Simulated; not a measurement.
C2H2BF, SMILES C#CBF, harmonic frequencies at the relaxed geometry

With the program through its Python package.

Notebook, run cell by cell (the value of a cell's last expression is shown):

```python
import itertools

import dft as az
from ase import Atoms
from ase.data import atomic_numbers, covalent_radii
import numpy as np

BASIS_SET = 'def2-SVP'
XC = 'hf'
```

```python
atoms = Atoms(['C', 'C', 'B', 'F', 'H', 'H'], positions=[
    [0.0138, 0.9709, -1.2393],
    [-0.0226, 0.2715, -0.3019],
    [-0.0315, -0.6676, 0.8939],
    [0.0893, -2.0886, 0.7036],
    [-0.0466, 1.6597, -2.103],
    [0.0397, -0.2099, 2.0005],
])
molecule = az.Crystal.molecule_from_ase(atoms)

base = (
    molecule.calculation()
    .basis(gaussian=BASIS_SET)
    .functional(XC)
    .scf(lower_state_search='standard')
)
symbols = [site.symbol for site in molecule.cartesian_sites]
start = np.array([site.position_ang for site in molecule.cartesian_sites], dtype=float)
data = base.relax(force_tolerance=0.003).run(threads=1, pin='off').report
end = np.array(data['positions_ang'])
```

```python
# pairs closer than 1.2 times the sum of covalent radii, before or after
radius = [covalent_radii[atomic_numbers[s]] for s in symbols]
span = lambda where, i, j: np.linalg.norm(where[i] - where[j])
bonded = [(i, j) for i, j in itertools.combinations(range(len(symbols)), 2) if min(span(start, i, j), span(end, i, j)) < 1.2 * (radius[i] + radius[j])]
print('pair        before    after (A)')
for i, j in bonded:
    print(f'{symbols[i]}{i}-{symbols[j]}{j}'.ljust(10), f'{span(start, i, j):8.4f} {span(end, i, j):8.4f}')

# frequencies need a stationary point, so they are taken at the relaxed geometry
minimum = az.Crystal.molecule()
for symbol, place in zip(symbols, end):
    minimum = minimum.atom(symbol, place.tolist())
vibrating = (
    minimum.calculation()
    .basis(gaussian=BASIS_SET)
    .functional(XC)
    .scf(lower_state_search='standard')
    .phonons(temperatures=(200, 600, 100))
)
vib = vibrating.run(threads=1, pin='off').report['vibrations']
sums = vib['harmonic_sums']
modes = [m['omega_inv_cm'] for m in sums['modes_at_gamma'] if m['rigid_motion'] == 'no']
for number, w in enumerate(modes, start=1):
    print(f'mode {number:2d} {w:9.1f} 1/cm {w / 8065.544 * 1000:8.2f} meV')
print('imaginary modes:', sum(w < 0 for w in modes), ' zero-point energy:', round(sums['zero_point_energy_ev'], 4), 'eV')
print('T (K)   F_vib (eV)   S_vib (meV/K)   C_vib (meV/K)')
for row in zip(sums['temperatures_k'], sums['vibrational_free_energy_ev'], vib['entropy_ev_per_k'], vib['heat_capacity_ev_per_k']):
    print(f'{row[0]:6.1f} {row[1]:11.4f} {1000 * row[2]:13.4f} {1000 * row[3]:15.4f}')
```

    pair        before    after (A)
    C0-C1        1.1701   1.1978
    C0-H4        1.1064   1.0664
    C1-B2        1.5205   1.5425
    B2-F3        1.4388   1.3108
    B2-H5        1.1996   1.1943
    mode  1     225.0 1/cm    27.89 meV
    mode  2     286.5 1/cm    35.53 meV
    mode  3     561.9 1/cm    69.66 meV
    mode  4     820.6 1/cm   101.74 meV
    mode  5     899.7 1/cm   111.55 meV
    mode  6     929.3 1/cm   115.21 meV
    mode  7     969.1 1/cm   120.15 meV
    mode  8    1192.3 1/cm   147.82 meV
    mode  9    1429.9 1/cm   177.28 meV
    mode 10    2335.6 1/cm   289.57 meV
    mode 11    2786.7 1/cm   345.50 meV
    mode 12    3611.1 1/cm   447.72 meV
    imaginary modes: 0  zero-point energy: 0.9948 eV
    T (K)   F_vib (eV)   S_vib (meV/K)   C_vib (meV/K)
     200.0      0.9882        0.1032          0.1805
     300.0      0.9732        0.1993          0.3021
     400.0      0.9482        0.3019          0.4130
     500.0      0.9128        0.4040          0.5026
     600.0      0.8675        0.5022          0.5739

Notes:
- The settings weren't tested for convergence.
- The frequencies are harmonic and unscaled, in a modest basis.
- Run time: 22 s on 1 thread of Arm Neoverse V2 (shared host), peak memory 0.2 GiB.
